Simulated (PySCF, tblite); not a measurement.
**C4H12AlAs: geometry, infrared bands and NMR shifts**

Wanted: the infrared bands and NMR shifts of C4H12AlAs (`CC[CH2][Al]([CH3])[AsH2]`), by calculation.

Computed with tblite 0.8.0 and PySCF 2.14.0, with density-fitted response routines of our own, on a single molecule in the gas phase. Atoms are numbered from 0 throughout.

## (1) The molecule as given

18 atoms, charge 0, multiplicity 1; geometry from: force field or distance geometry start.

Bonds of the start (Å): C0–C1 1.52, C1–C2 1.48, C2–Al3 1.99, Al3–C4 2.01, Al3–As5 2.42, C0–H6 1.11, C0–H7 1.11, C0–H8 1.11, C1–H9 1.14, C1–H10 1.11, C2–H11 1.12, C2–H12 1.12, C4–H13 1.11, C4–H14 1.09, C4–H15 1.11, As5–H16 1.53, As5–H17 1.55.

## (2) Geometry optimisation with GFN2-xTB

Job settings and geometry (Å):

```
{"job": {"kind": "relax", "xc": "GFN2-xTB", "basis": "xTB"}, "charge": 0, "multiplicity": 1}
C      2.215500     0.430500    -0.197500
C      1.680300    -0.912300     0.256700
C      0.356400    -1.224100    -0.333900
Al    -1.071800     0.096200     0.099400
C     -2.812000    -0.668900     0.745100
As    -1.082200     2.425300    -0.539200
H      2.870500     0.854400     0.596200
H      1.331800     1.078400    -0.363700
H      2.744700     0.276700    -1.160100
H      1.542600    -0.799000     1.382500
H      2.431900    -1.716700     0.091800
H      0.431400    -1.261600    -1.452700
H      0.025200    -2.235100     0.004100
H     -3.027700    -1.598500     0.176000
H     -2.819300    -0.818700     1.828100
H     -3.631900     0.041400     0.518200
H     -0.935500     2.684700    -2.044100
H     -0.258500     3.353500     0.381300
```

Command:

```sh
$ OMP_NUM_THREADS=1 python probes_run.py task.json out
```

One launch serves the whole session: the jobs run in the order shown.

What it wrote:

```text
step      E/eV     max force
  0    -490.59682    2.342
  1    -490.81701    2.035
  2    -491.05699    1.641
  3    -491.31152    2.049
  4    -491.47297    1.226
  5    -491.57121    0.824
  6    -491.62766    0.736
  7    -491.66349    0.704
  8    -491.68086    0.260
  9    -491.68950    0.214
 10    -491.69776    0.371
 11    -491.70902    0.480
 12    -491.72161    0.363
 13    -491.73266    0.227
 14    -491.74192    0.261
 15    -491.75149    0.408
 16    -491.76079    0.343
 17    -491.76776    0.191
 18    -491.77251    0.163
 19    -491.77627    0.234
 20    -491.78037    0.249
 21    -491.78484    0.155
 22    -491.78862    0.136
 23    -491.79171    0.157
 24    -491.79510    0.219
 25    -491.79925    0.198
 26    -491.80395    0.150
 27    -491.80864    0.146
 28    -491.81301    0.188
 29    -491.81704    0.184
 30    -491.82035    0.144
 31    -491.82258    0.112
 32    -491.82433    0.117
 33    -491.82631    0.136
 34    -491.82878    0.178
 35    -491.83162    0.174
 36    -491.83404    0.145
 37    -491.83572    0.115
 38    -491.83693    0.084
 39    -491.83800    0.103
 40    -491.83890    0.069
 41    -491.83961    0.072
 42    -491.84015    0.056
 43    -491.84083    0.076
 44    -491.84161    0.077
 45    -491.84285    0.106
 46    -491.84407    0.110
 47    -491.84511    0.080
 48    -491.84589    0.061
 49    -491.84654    0.063
 50    -491.84718    0.069
 51    -491.84782    0.075
 52    -491.84833    0.052
 53    -491.84866    0.038
 54    -491.84888    0.033
 55    -491.84913    0.040
 56    -491.84945    0.051
 57    -491.84982    0.042
 58    -491.85015    0.043
 59    -491.85044    0.038
 60    -491.85077    0.045
 61    -491.85120    0.057
 62    -491.85177    0.055
 63    -491.85238    0.067
 64    -491.85293    0.066
 65    -491.85340    0.059
 66    -491.85387    0.068
 67    -491.85435    0.063
 68    -491.85477    0.046
 69    -491.85512    0.031
 70    -491.85534    0.037
 71    -491.85570    0.051
 72    -491.85604    0.054
 73    -491.85633    0.046
 74    -491.85653    0.036
 75    -491.85674    0.040
 76    -491.85704    0.063
 77    -491.85750    0.090
 78    -491.85802    0.075
 79    -491.85845    0.050
 80    -491.85877    0.045
 81    -491.85916    0.068
 82    -491.85955    0.066
 83    -491.85989    0.032
 84    -491.86016    0.034
 85    -491.86042    0.062
 86    -491.86069    0.068
 87    -491.86090    0.039
 88    -491.86104    0.028
 89    -491.86120    0.045
 90    -491.86143    0.087
 91    -491.86179    0.103
 92    -491.86220    0.067
 93    -491.86243    0.034
 94    -491.86262    0.038
 95    -491.86292    0.074
 96    -491.86331    0.088
 97    -491.86376    0.068
 98    -491.86422    0.051
 99    -491.86474    0.057
100    -491.86527    0.088
101    -491.86576    0.099
102    -491.86621    0.060
103    -491.86665    0.043
104    -491.86704    0.067
105    -491.86773    0.100
106    -491.86836    0.078
107    -491.86880    0.043
108    -491.86908    0.035
109    -491.86933    0.065
110    -491.86960    0.066
111    -491.86984    0.036
112    -491.86999    0.027
113    -491.87010    0.035
114    -491.87036    0.051
115    -491.87069    0.045
116    -491.87103    0.036
117    -491.87133    0.042
118    -491.87167    0.069
119    -491.87211    0.074
120    -491.87289    0.057
121    -491.87462    0.071
122    -491.87540    0.081
123    -491.87616    0.061
124    -491.87277    0.198
125    -491.87676    0.043
126    -491.87700    0.039
127    -491.87775    0.079
128    -491.87821    0.051
129    -491.87853    0.036
130    -491.87930    0.046
131    -491.87986    0.061
132    -491.88066    0.059
133    -491.88133    0.056
134    -491.88170    0.053
135    -491.88204    0.068
136    -491.88258    0.055
137    -491.88314    0.041
138    -491.88388    0.038
139    -491.88457    0.047
140    -491.88525    0.049
141    -491.88592    0.053
142    -491.88650    0.057
143    -491.88696    0.043
144    -491.88738    0.051
145    -491.88775    0.044
146    -491.88803    0.037
147    -491.88825    0.044
148    -491.88860    0.054
149    -491.88894    0.048
150    -491.88927    0.041
151    -491.88954    0.036
152    -491.88987    0.041
153    -491.89037    0.059
154    -491.89118    0.082
155    -491.89236    0.092
156    -491.89377    0.093
157    -491.89525    0.089
158    -491.89673    0.090
159    -491.89811    0.070
160    -491.89938    0.081
161    -491.90068    0.092
162    -491.90213    0.111
163    -491.90390    0.114
164    -491.90562    0.110
165    -491.90763    0.105
166    -491.90945    0.089
167    -491.91143    0.091
168    -491.91271    0.112
169    -491.91421    0.094
170    -491.91509    0.051
171    -491.91576    0.068
172    -491.91619    0.057
173    -491.91686    0.053
174    -491.91790    0.074
175    -491.91855    0.059
176    -491.91955    0.059
177    -491.92052    0.056
178    -491.92112    0.079
179    -491.92165    0.045
180    -491.92201    0.056
181    -491.92233    0.034
182    -491.92257    0.025
183    -491.92274    0.024
184    -491.92287    0.025
185    -491.92297    0.025
186    -491.92306    0.024
187    -491.92314    0.017
188    -491.92319    0.012
189    -491.92322    0.012
190    -491.92325    0.012
191    -491.92328    0.015
192    -491.92332    0.020
193    -491.92339    0.021
194    -491.92347    0.022
195    -491.92356    0.024
196    -491.92368    0.026
197    -491.92383    0.025
198    -491.92401    0.024
199    -491.92419    0.031
200    -491.92433    0.034
201    -491.92444    0.026
202    -491.92454    0.026
203    -491.92463    0.020
204    -491.92471    0.017
205    -491.92475    0.015
206    -491.92479    0.011
207    -491.92481    0.008
```

The steps of the relaxation: (not every step is listed)

```csv
step,energy from step 0 (eV),largest force (eV/Å)
0,0.0000,2.3420
1,-0.2202,2.0352
2,-0.4602,1.6409
3,-0.7147,2.0489
4,-0.8761,1.2256
5,-0.9744,0.8238
6,-1.0308,0.7360
7,-1.0667,0.7044
8,-1.0840,0.2602
27,-1.2118,0.1459
46,-1.2473,0.1102
65,-1.2566,0.0595
84,-1.2633,0.0342
103,-1.2698,0.0435
122,-1.2786,0.0815
141,-1.2891,0.0531
160,-1.3026,0.0808
179,-1.3248,0.0455
198,-1.3272,0.0240
202,-1.3277,0.0257
203,-1.3278,0.0199
204,-1.3279,0.0169
205,-1.3279,0.0148
206,-1.3280,0.0114
207,-1.3280,0.0085
```

Distances of close pairs at the start and the end, largest changes first:

```csv
bond,before (Å),after (Å),change (Å)
C1–C2,1.483,1.537,+0.054
C1–H9,1.140,1.093,-0.047
As5–H17,1.545,1.517,-0.028
C0–H6,1.113,1.088,-0.025
C2–Al3,1.993,2.015,+0.023
C0–H8,1.109,1.089,-0.020
C1–H10,1.113,1.095,-0.018
As5–H16,1.534,1.516,-0.018
```

The end geometry stands in the next job.

## (3) Harmonic vibrations with GFN2-xTB

Job settings and geometry (Å):

```
{"job": {"kind": "ir", "xc": "GFN2-xTB", "basis": "xTB"}, "charge": 0, "multiplicity": 1}
C      1.854082     0.364288     0.505073
C      1.465387    -1.065071     0.161438
C      0.405227    -1.092399    -0.950408
Al    -1.148149     0.110179    -0.500426
C     -2.161743    -0.261823     1.178257
As    -1.667036     1.963515    -1.971316
H      2.582789     0.399055     1.312563
H      0.959917     0.917044     0.819181
H      2.273420     0.867377    -0.364772
H      1.064797    -1.548790     1.056056
H      2.359216    -1.622321    -0.138833
H      0.880646    -0.762356    -1.891573
H      0.121076    -2.140052    -1.127663
H     -2.927863    -1.033929     1.036845
H     -1.524704    -0.619264     1.995966
H     -2.691533     0.623102     1.555376
H     -0.162689     2.150502    -2.008670
H     -1.691598     2.757259    -0.678752
```

What it wrote:

```text
mode    cm-1     km/mol
  1     -47.6      0.15
  2      26.8      0.64
  3      40.9      2.13
  4      71.4      0.38
  5      90.4      0.35
  6     105.9      2.24
  7     145.9      4.89
  8     180.5      9.84
  9     259.2      0.77
 10     304.2      4.56
 11     381.8     12.19
 12     440.6     23.26
 13     464.7      9.50
 14     502.7      9.21
 15     514.8     21.13
 16     554.3     50.91
 17     607.8    218.02
 18     652.7    137.23
 19     818.5      3.57
 20     922.6      1.73
 21     977.9     13.14
 22     993.8    149.07
 23    1016.5     10.15
 24    1099.5      8.76
 25    1181.6      5.61
 26    1216.1      0.08
 27    1265.8      0.54
 28    1313.6      6.66
 29    1333.0      4.80
 30    1400.9      1.40
 31    1455.4      1.19
 32    1457.9      0.32
 33    1463.3      0.05
 34    1479.9      2.58
 35    1490.7      3.14
 36    1497.3      0.47
 37    1790.7    829.25
 38    1801.8    480.51
 39    2813.5     72.73
 40    2874.3     35.04
 41    2893.6     50.99
 42    2901.3    109.28
 43    2907.4     21.77
 44    2919.1     22.76
 45    2926.2    138.81
 46    2960.8     41.22
 47    3013.6     50.74
 48    3022.3     37.78
```

The strongest bands and the atoms that carry them (share of the mass-weighted mode):

```csv
cm⁻¹,km/mol,atoms
608,218.0,"Al3 28 %, C2 23 %, H12 18 %"
653,137.2,"Al3 46 %, C4 29 %"
994,149.1,"H16 49 %, H17 48 %"
1791,829.2,"H17 72 %, H16 27 %"
1802,480.5,"H16 72 %, H17 27 %"
2814,72.7,H11 90 %
2901,109.3,H7 83 %
2926,138.8,H10 78 %
```

## (4) NMR shieldings: PBE0/pcSseg-1

The job, as its differences from that of step 3:

```diff
@@ -1,2 +1,2 @@
-{"job": {"kind": "ir", "xc": "GFN2-xTB", "basis": "xTB"}, "charge": 0, "multiplicity": 1}
+{"job": {"kind": "nmr", "xc": "PBE0", "basis": "pcSseg-1"}, "charge": 0, "multiplicity": 1}
 C      1.854082     0.364288     0.505073
```

With the program's defaults for keys left out, this is: GIAO PBE0/pcSseg-1 NMR shielding, non-relativistic, gas phase.

What it wrote:

```text
coarse grid: 64072 points
cycle   1  E = -2637.0343423452  dE = -6.981e-01  |g| = 8.267e-01  |ddm| = 3.655e+00
cycle   2  E = -2637.0083334694  dE =  2.601e-02  |g| = 7.412e-01  |ddm| = 1.015e+00
cycle   3  E = -2637.1154863849  dE = -1.072e-01  |g| = 1.326e-01  |ddm| = 6.932e-01
cycle   4  E = -2637.1201172926  dE = -4.631e-03  |g| = 2.796e-02  |ddm| = 1.734e-01
cycle   5  E = -2637.1203327081  dE = -2.154e-04  |g| = 8.139e-03  |ddm| = 4.360e-02
cycle   6  E = -2637.1203494779  dE = -1.677e-05  |g| = 1.513e-03  |ddm| = 9.011e-03
cycle   7  E = -2637.1203498721  dE = -3.943e-07  |g| = 5.430e-04  |ddm| = 1.870e-03
final grid: 134264 points
cycle   8  E = -2637.1203060947  dE = -8.968e-08  |g| = 6.231e-04  |ddm| = 2.769e-03
cycle   9  E = -2637.1203060363  dE =  5.835e-08  |g| = 7.827e-04  |ddm| = 1.421e-03
cycle  10  E = -2637.1203062029  dE = -1.666e-07  |g| = 5.279e-05  |ddm| = 7.576e-04
cycle  11  E = -2637.1203062036  dE = -7.667e-10  |g| = 8.032e-06  |ddm| = 6.978e-05
converged SCF energy = -2637.1203062036

GIAO shielding tensors (ppm)
atom      isotropic    diamagn.    paramagn.     s11        s22        s33       span
  0 C      160.017     251.169     -91.152    141.321    160.131    178.599     37.278
  1 C      162.481     247.710     -85.229    154.519    162.939    169.986     15.466
  2 C      159.958     251.535     -91.577    140.065    162.625    177.184     37.119
  3 Al     222.980     797.626    -574.646    138.007    201.870    329.062    191.056
  4 C      189.737     252.100     -62.364    177.010    194.780    197.420     20.409
  5 As    1998.669    2882.192    -883.523   1855.577   2027.617   2112.813    257.236
  6 H       30.086      29.793       0.293     25.629     26.981     37.649     12.020
  7 H       31.512      33.824      -2.312     28.083     31.391     35.063      6.980
  8 H       30.359      31.495      -1.136     27.233     28.991     34.852      7.618
  9 H       29.878      32.165      -2.288     26.439     28.272     34.922      8.484
 10 H       29.765      29.922      -0.157     24.575     27.752     36.969     12.394
 11 H       30.481      32.119      -1.638     27.249     29.867     34.328      7.078
 12 H       30.682      31.111      -0.429     26.401     28.611     37.033     10.633
 13 H       31.741      29.231       2.510     27.828     28.091     39.305     11.478
 14 H       31.202      31.834      -0.631     26.442     29.660     37.505     11.063
 15 H       31.402      29.809       1.593     26.877     29.653     37.676     10.799
 16 H       30.354      31.297      -0.943     23.337     25.441     42.283     18.946
 17 H       30.416      30.427      -0.011     24.079     25.118     42.050     17.971
```

Wall time 61 s (1 thread of Arm Neoverse N1, shared host); peak memory 0.8 GiB.

Shifts follow as δ = σ(reference) − σ, with reference shieldings (ppm) from runs at the same level and on the same kind of geometry: 1H TMS 31.72, 13C TMS 186.9, 27Al AlH4- 490.0, 75As AsH3 1989. The references are single molecules in the gas phase. Shifts against hydride references such as AlH4− lie on their own scale. Atoms listed in one row are averaged.

```csv
atoms,environment,σ (ppm),δ (ppm)
C2,sp3 CH2 bonded to Al,160.0,27.0
C0,methyl carbon,160.0,26.9
C1,sp3 CH2,162.5,24.4
C4,methyl carbon bonded to Al,189.7,-2.8
"H9, H10",hydrogen on an sp3 CH2,29.82,1.90
"H16, H17",hydrogen on an arsenic bonded to Al,30.38,1.33
"H11, H12",hydrogen on an sp3 CH2 bonded to Al,30.58,1.14
"H6, H7, H8",hydrogen on a methyl carbon,30.65,1.06
"H13, H14, H15",hydrogen on a methyl carbon bonded to Al,31.45,0.27
Al3,"aluminium bonded to 2 C, As",223.0,267.0
As5,"arsenic bonded to Al, 2 H",1999,-10
```

The run also stored atomic charges by several schemes (e):

```csv
atoms,Mulliken,IAO,Hirshfeld,ESP fit
C0,-0.31,-0.40,-0.11,-0.35
C1,-0.26,-0.23,-0.07,0.30
C2,-0.59,-0.60,-0.22,-0.57
Al3,0.95,0.83,0.47,0.77
C4,-0.72,-0.79,-0.28,-0.67
As5,-0.45,-0.16,-0.05,-0.31
```

Mayer bond orders: C0–C1 1.05, C1–C2 1.03, C2–Al3 0.83, Al3–C4 0.86, Al3–As5 0.90.

## (5) Summary of results

```
                                                              quantity                             value
                             strongest single infrared mode (GFN2-xTB)             1791 cm⁻¹, 829 km/mol
                                          zero-point energy (GFN2-xTB)                     86.6 kcal/mol
                                13C shifts against TMS (PBE0/pcSseg-1)        27.0, 26.9, 24.4, -2.8 ppm
1H shifts against TMS (PBE0/pcSseg-1, means over atoms taken as alike)  1.90, 1.33, 1.14, 1.06, 0.27 ppm
                             27Al shifts against AlH4- (PBE0/pcSseg-1)                         267.0 ppm
                              75As shifts against AsH3 (PBE0/pcSseg-1)                           -10 ppm
```

In words: Over 207 steps the energy fell by 1.328 eV; of the close pairs, C1–C2 changed most, 1.483 to 1.537 Å. The lowest mode is imaginary (48i cm⁻¹), so the xTB geometry is not a minimum. The strongest single mode, at 1791 cm⁻¹, moves mainly H17. GFN2-xTB is a fitted tight-binding method: band positions and strengths are rough. Its intensities can rank the bands wrongly. At PBE0/pcSseg-1: Shielding is most anisotropic at As5 (span 257 ppm, paramagnetic term -884 ppm). Spin-orbit coupling is left out, which matters for shieldings and couplings at and beside the heavy atoms.
